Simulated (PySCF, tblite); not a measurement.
# C5H13GeNSi: geometry, infrared bands and NMR shifts

What infrared bands and NMR shifts should C5H13GeNSi (`CCCC[SiH2][GeH2][C]#N`) show?

The runs use tblite 0.8.0 and PySCF 2.14.0, with density-fitted response routines of our own; the level of theory stands in each step. All values are computed, except where a source is named. Atoms count from 0, in the outputs and in this text.

## Step 1: Starting geometry

21 atoms, charge 0, multiplicity 1; geometry from: force field or distance geometry start.

Bonds of the start (Å): C0–C1 1.49, C1–C2 1.51, C2–C3 1.52, C3–Si4 1.84, Si4–Ge5 2.30, Ge5–C6 1.91, C6–N7 1.14, C0–H8 1.12, C0–H9 1.12, C0–H10 1.11, C1–H11 1.13, C1–H12 1.09, C2–H13 1.12, C2–H14 1.13, C3–H15 1.14, C3–H16 1.12, Si4–H17 1.46, Si4–H18 1.49, Ge5–H19 1.55, Ge5–H20 1.55.

## Step 2: Optimising the geometry with GFN2-xTB

Job settings and geometry (Å):

```
{"job": {"kind": "relax", "xc": "GFN2-xTB", "basis": "xTB"}, "charge": 0, "multiplicity": 1}
C     -3.405100    -0.021700     0.608800
C     -2.117900    -0.652700     0.186600
C     -1.045100     0.339100    -0.192300
C      0.163600    -0.487600    -0.582700
Si     1.532300     0.638500    -1.067800
Ge     3.074600     0.634800     0.641800
C      4.343800    -0.734400     0.255300
N      5.103400    -1.563100     0.044800
H     -3.942000     0.303600    -0.314100
H     -4.032900    -0.821600     1.084300
H     -3.242300     0.831600     1.296400
H     -1.708600    -1.213600     1.083300
H     -2.231500    -1.341900    -0.651500
H     -1.361600     1.033200    -1.008400
H     -0.751200     0.988100     0.681400
H      0.445500    -1.101600     0.332200
H     -0.110100    -1.197100    -1.408000
H      1.029700     1.974100    -1.396000
H      2.113100     0.096000    -2.323700
H      2.317400     0.322200     1.959000
H      3.815800     1.990900     0.770200
```

Command:

```bash
OMP_NUM_THREADS=1 python probes_run.py task.json out
```

The driver reads the jobs from task.json and runs them one after another.

Standard output:

```text
step      E/eV     max force
  0    -648.73515    1.790
  1    -648.92455    0.754
  2    -648.98062    2.233
  3    -649.01279    2.183
  4    -649.07296    0.745
  5    -649.11385    0.627
  6    -649.14937    0.725
  7    -649.18051    0.479
  8    -649.19860    0.257
  9    -649.21248    0.276
 10    -649.22498    0.337
 11    -649.23661    0.303
 12    -649.24640    0.257
 13    -649.25399    0.203
 14    -649.26041    0.180
 15    -649.26628    0.170
 16    -649.27074    0.131
 17    -649.27361    0.114
 18    -649.27593    0.136
 19    -649.27853    0.174
 20    -649.28158    0.155
 21    -649.28432    0.120
 22    -649.28602    0.083
 23    -649.28694    0.067
 24    -649.28764    0.060
 25    -649.28848    0.075
 26    -649.28951    0.094
 27    -649.29066    0.097
 28    -649.29173    0.086
 29    -649.29261    0.061
 30    -649.29342    0.074
 31    -649.29427    0.076
 32    -649.29510    0.075
 33    -649.29581    0.054
 34    -649.29638    0.058
 35    -649.29696    0.063
 36    -649.29768    0.095
 37    -649.29851    0.091
 38    -649.29932    0.068
 39    -649.30006    0.063
 40    -649.30074    0.065
 41    -649.30133    0.069
 42    -649.30173    0.042
 43    -649.30196    0.037
 44    -649.30215    0.040
 45    -649.30235    0.047
 46    -649.30256    0.036
 47    -649.30273    0.034
 48    -649.30285    0.029
 49    -649.30295    0.024
 50    -649.30306    0.025
 51    -649.30318    0.036
 52    -649.30329    0.033
 53    -649.30338    0.019
 54    -649.30346    0.019
 55    -649.30355    0.028
 56    -649.30368    0.043
 57    -649.30387    0.047
 58    -649.30409    0.038
 59    -649.30433    0.037
 60    -649.30457    0.038
 61    -649.30485    0.058
 62    -649.30524    0.068
 63    -649.30573    0.058
 64    -649.30628    0.060
 65    -649.30687    0.059
 66    -649.30755    0.062
 67    -649.30835    0.065
 68    -649.30926    0.079
 69    -649.31015    0.071
 70    -649.31098    0.090
 71    -649.31187    0.110
 72    -649.31213    0.265
 73    -649.31370    0.104
 74    -649.31465    0.110
 75    -649.31580    0.095
 76    -649.31623    0.068
 77    -649.31712    0.073
 78    -649.31821    0.086
 79    -649.31881    0.077
 80    -649.31950    0.079
 81    -649.32021    0.118
 82    -649.32109    0.071
 83    -649.32180    0.087
 84    -649.32275    0.118
 85    -649.32368    0.119
 86    -649.32489    0.112
 87    -649.32573    0.075
 88    -649.32664    0.079
 89    -649.32718    0.076
 90    -649.32814    0.087
 91    -649.32949    0.128
 92    -649.33165    0.160
 93    -649.33396    0.127
 94    -649.33491    0.129
 95    -649.33660    0.083
 96    -649.33760    0.068
 97    -649.34075    0.080
 98    -649.34240    0.072
 99    -649.34416    0.063
100    -649.34500    0.067
101    -649.34534    0.050
102    -649.34587    0.065
103    -649.34637    0.058
104    -649.34696    0.047
105    -649.34721    0.037
106    -649.34745    0.033
107    -649.34759    0.026
108    -649.34771    0.024
109    -649.34782    0.024
110    -649.34794    0.024
111    -649.34806    0.024
112    -649.34816    0.019
113    -649.34824    0.019
114    -649.34831    0.018
115    -649.34838    0.019
116    -649.34844    0.017
117    -649.34850    0.013
118    -649.34854    0.012
119    -649.34858    0.016
120    -649.34864    0.022
121    -649.34872    0.030
122    -649.34885    0.032
123    -649.34899    0.031
124    -649.34914    0.030
125    -649.34930    0.030
126    -649.34950    0.034
127    -649.34973    0.034
128    -649.34997    0.030
129    -649.35016    0.033
130    -649.35033    0.033
131    -649.35051    0.036
132    -649.35069    0.029
133    -649.35083    0.025
134    -649.35094    0.030
135    -649.35104    0.029
136    -649.35115    0.030
137    -649.35123    0.022
138    -649.35127    0.014
139    -649.35129    0.014
140    -649.35132    0.013
141    -649.35134    0.015
142    -649.35138    0.015
143    -649.35141    0.012
144    -649.35143    0.010
145    -649.35144    0.008
```

The steps of the relaxation: (not every step is listed)

| step | energy from step 0 (eV) | largest force (eV/Å) |
| --- | --- | --- |
| 0 | 0.0000 | 1.7904 |
| 1 | -0.1894 | 0.7541 |
| 2 | -0.2455 | 2.2327 |
| 3 | -0.2776 | 2.1832 |
| 4 | -0.3378 | 0.7452 |
| 5 | -0.3787 | 0.6272 |
| 6 | -0.4142 | 0.7251 |
| 7 | -0.4454 | 0.4785 |
| 8 | -0.4635 | 0.2575 |
| 21 | -0.5492 | 0.1201 |
| 34 | -0.5612 | 0.0580 |
| 47 | -0.5676 | 0.0338 |
| 60 | -0.5694 | 0.0377 |
| 73 | -0.5786 | 0.1044 |
| 86 | -0.5897 | 0.1120 |
| 99 | -0.6090 | 0.0632 |
| 112 | -0.6130 | 0.0186 |
| 125 | -0.6141 | 0.0303 |
| 138 | -0.6161 | 0.0139 |
| 140 | -0.6162 | 0.0128 |
| 141 | -0.6162 | 0.0147 |
| 142 | -0.6162 | 0.0151 |
| 143 | -0.6163 | 0.0117 |
| 144 | -0.6163 | 0.0102 |
| 145 | -0.6163 | 0.0083 |

Distances of close pairs at the start and the end, largest changes first:

| bond | before (Å) | after (Å) | change (Å) |
| --- | --- | --- | --- |
| C3–Si4 | 1.838 | 1.901 | +0.064 |
| Si4–Ge5 | 2.302 | 2.356 | +0.054 |
| C3–H15 | 1.137 | 1.093 | -0.044 |
| C1–H11 | 1.134 | 1.093 | -0.041 |
| Ge5–H20 | 1.551 | 1.510 | -0.041 |
| Ge5–H19 | 1.551 | 1.511 | -0.040 |
| C0–H9 | 1.123 | 1.087 | -0.035 |
| C2–H14 | 1.127 | 1.095 | -0.032 |

The next job starts from the end point, and lists it.

## Step 3: Harmonic vibrations with GFN2-xTB

Job settings and geometry (Å):

```
{"job": {"kind": "ir", "xc": "GFN2-xTB", "basis": "xTB"}, "charge": 0, "multiplicity": 1}
C     -3.167594     0.071204     1.012703
C     -2.200261    -0.677204     0.103996
C     -0.947665     0.144283    -0.194758
C      0.043763    -0.616568    -1.071023
Si     1.622843     0.377930    -1.435135
Ge     2.746197     0.815660     0.589347
C      4.238627    -0.359560     0.836651
N      5.117082    -1.086596     0.952725
H     -3.466542     1.013434     0.558223
H     -4.061289    -0.522069     1.190457
H     -2.702404     0.286700     1.972508
H     -1.910786    -1.617973     0.578556
H     -2.699804    -0.922164    -0.836562
H     -1.239648     1.072059    -0.693321
H     -0.467319     0.415594     0.751607
H      0.307788    -1.554561    -0.575405
H     -0.442124    -0.887787    -2.009818
H      1.286999     1.656630    -2.071854
H      2.511763    -0.381466    -2.319247
H      2.018400     0.625061     1.900190
H      3.403053     2.164336     0.759689
```

Standard output:

```text
mode    cm-1     km/mol
  1     -12.5      2.22
  2      38.3      1.29
  3      53.6      0.30
  4      71.6      4.09
  5     109.5      0.74
  6     128.8      0.34
  7     156.1      1.78
  8     233.3      0.37
  9     237.1     16.27
 10     291.0      6.94
 11     292.5      6.29
 12     334.3      6.85
 13     349.5     10.24
 14     382.9      8.35
 15     443.9     30.82
 16     475.0     13.92
 17     567.7     13.48
 18     629.2    454.69
 19     654.2    101.54
 20     687.3    132.53
 21     737.1     41.69
 22     772.2    200.44
 23     780.0    151.70
 24     793.2     35.44
 25     859.9    158.08
 26     903.0     22.49
 27     937.1      5.30
 28    1024.2     12.59
 29    1071.1      5.42
 30    1099.2      9.22
 31    1113.1      5.95
 32    1212.8      2.10
 33    1226.7      7.50
 34    1267.9      0.30
 35    1289.9      0.63
 36    1316.8      3.19
 37    1369.1      0.48
 38    1417.3      1.76
 39    1474.0      1.71
 40    1489.9      0.55
 41    1497.7      0.15
 42    1504.3      3.35
 43    1506.4      1.40
 44    1894.8    317.11
 45    1954.6    515.10
 46    2221.3    277.36
 47    2235.5    293.50
 48    2327.5     75.70
 49    2929.0     29.00
 50    2951.2     31.00
 51    2961.7     17.62
 52    2969.1     58.14
 53    2976.2     28.74
 54    2980.7     61.83
 55    3029.1     54.49
 56    3032.7     45.49
 57    3040.4     36.45
```

Which atoms move in the most intense modes:

| cm⁻¹ | km/mol | atoms |
| --- | --- | --- |
| 629 | 454.7 | H17 33 %, H19 25 %, H18 23 % |
| 772 | 200.4 | H17 26 %, H18 24 %, C3 12 % |
| 780 | 151.7 | C3 30 %, Si4 23 %, H18 18 %, H17 13 % |
| 860 | 158.1 | H19 46 %, H20 45 % |
| 1895 | 317.1 | H19 60 %, H20 39 % |
| 1955 | 515.1 | H20 60 %, H19 38 % |
| 2221 | 277.4 | H17 97 % |
| 2236 | 293.5 | H18 97 % |

## Step 4: NMR shieldings: PBE0/pcSseg-1

Settings changed since step 3:

```diff
@@ -1,2 +1,2 @@
-{"job": {"kind": "ir", "xc": "GFN2-xTB", "basis": "xTB"}, "charge": 0, "multiplicity": 1}
+{"job": {"kind": "nmr", "xc": "PBE0", "basis": "pcSseg-1"}, "charge": 0, "multiplicity": 1}
 C     -3.167594     0.071204     1.012703
```

With the program's defaults for keys left out, this is: GIAO PBE0/pcSseg-1 NMR shielding, non-relativistic, gas phase.

Standard output:

```text
coarse grid: 76984 points
cycle   1  E = -2618.5297025489  dE = -1.220e-01  |g| = 9.912e-01  |ddm| = 4.108e+00
cycle   2  E = -2618.3670714262  dE =  1.626e-01  |g| = 1.275e+00  |ddm| = 1.342e+00
cycle   3  E = -2618.6059973188  dE = -2.389e-01  |g| = 4.179e-01  |ddm| = 9.791e-01
cycle   4  E = -2618.6424468381  dE = -3.645e-02  |g| = 8.051e-02  |ddm| = 2.530e-01
cycle   5  E = -2618.6435768699  dE = -1.130e-03  |g| = 1.155e-02  |ddm| = 6.179e-02
cycle   6  E = -2618.6436082990  dE = -3.143e-05  |g| = 4.777e-03  |ddm| = 1.617e-02
cycle   7  E = -2618.6436136478  dE = -5.349e-06  |g| = 6.853e-04  |ddm| = 4.203e-03
final grid: 161832 points
cycle   8  E = -2618.6435705760  dE = -6.566e-08  |g| = 8.213e-04  |ddm| = 2.703e-03
cycle   9  E = -2618.6435703871  dE =  1.890e-07  |g| = 1.294e-03  |ddm| = 1.453e-03
cycle  10  E = -2618.6435706936  dE = -3.065e-07  |g| = 3.156e-04  |ddm| = 8.319e-04
cycle  11  E = -2618.6435707156  dE = -2.195e-08  |g| = 3.254e-05  |ddm| = 2.161e-04
cycle  12  E = -2618.6435707158  dE = -2.046e-10  |g| = 4.950e-06  |ddm| = 4.086e-05
converged SCF energy = -2618.6435707158

GIAO shielding tensors (ppm)
atom      isotropic    diamagn.    paramagn.     s11        s22        s33       span
  0 C      169.968     245.090     -75.121    158.226    163.812    187.866     29.640
  1 C      154.400     247.177     -92.776    138.519    151.526    173.156     34.636
  2 C      153.672     252.275     -98.603    137.499    148.197    175.320     37.821
  3 C      173.953     253.529     -79.576    164.894    167.753    189.211     24.318
  4 Si     413.614     880.056    -466.442    379.895    398.849    462.097     82.202
  5 Ge    1656.910    2757.203   -1100.293   1600.642   1667.799   1702.289    101.647
  6 C       65.005     263.308    -198.303    -50.715    -46.900    292.630    343.344
  7 N      -98.313     337.203    -435.516   -302.057   -298.774    305.891    607.948
  8 H       30.781      28.849       1.932     26.582     29.072     36.689     10.107
  9 H       30.407      26.493       3.913     25.598     27.441     38.180     12.582
 10 H       30.728      29.678       1.050     26.322     29.543     36.318      9.996
 11 H       30.322      32.137      -1.815     25.633     30.700     34.634      9.001
 12 H       30.256      31.195      -0.939     25.293     30.363     35.113      9.820
 13 H       30.573      34.460      -3.887     25.552     31.714     34.454      8.902
 14 H       30.482      35.917      -5.435     24.084     32.179     35.183     11.098
 15 H       30.833      33.811      -2.978     26.399     30.397     35.704      9.304
 16 H       30.628      32.098      -1.470     25.128     29.842     36.914     11.786
 17 H       27.653      28.652      -0.999     23.633     25.989     33.337      9.704
 18 H       27.269      28.413      -1.145     23.036     25.611     33.160     10.124
 19 H       27.569      30.236      -2.666     20.578     23.774     38.357     17.779
 20 H       27.635      27.533       0.102     20.363     22.794     39.748     19.385
```

Run time: 99 s. Hardware: 1 thread of Arm Neoverse N1, shared host; peak memory 1.1 GiB.

Shifts follow as δ = σ(reference) − σ, with reference shieldings (ppm) from runs at the same level and on the same kind of geometry: 1H TMS 31.72, 13C TMS 186.9, 29Si TMS 349.2, 15N NH3 267.7, 73Ge GeMe4 1331. The references are single molecules in the gas phase, so shifts against H2O, NH3, PH3, H3PO4 or CFCl3 are not on the usual liquid scales and can be off by tens of ppm. Atoms listed in one row are averaged.

| atoms | environment | σ (ppm) | δ (ppm) |
| --- | --- | --- | --- |
| C6 | nitrile carbon | 65.0 | 121.9 |
| C2 | sp3 CH2 | 153.7 | 33.3 |
| C1 | sp3 CH2 | 154.4 | 32.5 |
| C0 | methyl carbon | 170.0 | 17.0 |
| C3 | sp3 CH2 bonded to Si | 174.0 | 13.0 |
| H17, H18 | hydrogen on a silicon bonded to C, Ge | 27.46 | 4.26 |
| H19, H20 | hydrogen on a germanium bonded to C, Si | 27.60 | 4.11 |
| H11, H12 | hydrogen on an sp3 CH2 | 30.29 | 1.43 |
| H13, H14 | hydrogen on an sp3 CH2 | 30.53 | 1.19 |
| H8, H9, H10 | hydrogen on a methyl carbon | 30.64 | 1.08 |
| H15, H16 | hydrogen on an sp3 CH2 bonded to Si | 30.73 | 0.99 |
| Si4 | silicon bonded to C, Ge, 2 H | 413.6 | -64.5 |
| Ge5 | germanium bonded to C, Si, 2 H | 1657 | -326 |
| N7 | nitrile nitrogen | -98.3 | 366.0 |

Charges from the same density, by scheme (e):

| atoms | Mulliken | IAO | Hirshfeld | ESP fit |
| --- | --- | --- | --- | --- |
| C0 | -0.26 | -0.42 | -0.12 | -0.35 |
| C1 | -0.26 | -0.24 | -0.06 | 0.10 |
| C2 | -0.29 | -0.24 | -0.07 | 0.22 |
| C3 | -0.52 | -0.52 | -0.15 | -0.44 |
| Si4 | 0.56 | 0.50 | 0.28 | 0.49 |
| Ge5 | 0.05 | 0.33 | 0.28 | -0.04 |
| C6 | -0.18 | -0.12 | -0.04 | 0.27 |
| N7 | -0.24 | -0.21 | -0.22 | -0.43 |

Mayer bond orders: C0–C1 1.07, C1–C2 1.03, C2–C3 1.03, C3–Si4 0.92, Si4–Ge5 0.86, Ge5–C6 0.77, C6–N7 2.97.

## Step 5: What came out

| quantity | value |
| --- | --- |
| strongest single infrared mode (GFN2-xTB) | 1955 cm⁻¹, 515 km/mol |
| zero-point energy (GFN2-xTB) | 100.5 kcal/mol |
| 13C shifts against TMS (PBE0/pcSseg-1) | 121.9, 33.3, 32.5, 17.0, 13.0 ppm |
| 1H shifts against TMS (PBE0/pcSseg-1, means over atoms taken as alike) | 4.26, 4.11, 1.43, 1.19, 1.08, 0.99 ppm |
| 29Si shifts against TMS (PBE0/pcSseg-1) | -64.5 ppm |
| 73Ge shifts against GeMe4 (PBE0/pcSseg-1) | -326 ppm |
| 15N shifts against NH3 (PBE0/pcSseg-1) | 366.0 ppm |

What this shows: Relaxing lowered the energy by 0.616 eV in 145 steps; the close pair that moved most is C3–Si4, from 1.838 to 1.901 Å. The lowest mode is slightly imaginary (12i cm⁻¹), a soft motion within the noise of the Hessian, so the minimum is not strictly shown. The strongest single mode, at 1955 cm⁻¹, moves mainly H20 and H19. Unscaled tight-binding wavenumbers are off by several per cent, some by more. Its intensities can rank the bands wrongly. The most deshielded carbon is C6 (nitrile carbon), at 121.9 ppm: C≡N carbons fall here, among the sp2 signals but without a proton. At PBE0/pcSseg-1: The widest tensor belongs to N7: span 608 ppm, with a paramagnetic part of -436 ppm. Spin-orbit coupling is left out, which matters for shieldings and couplings at and beside the heavy atoms.
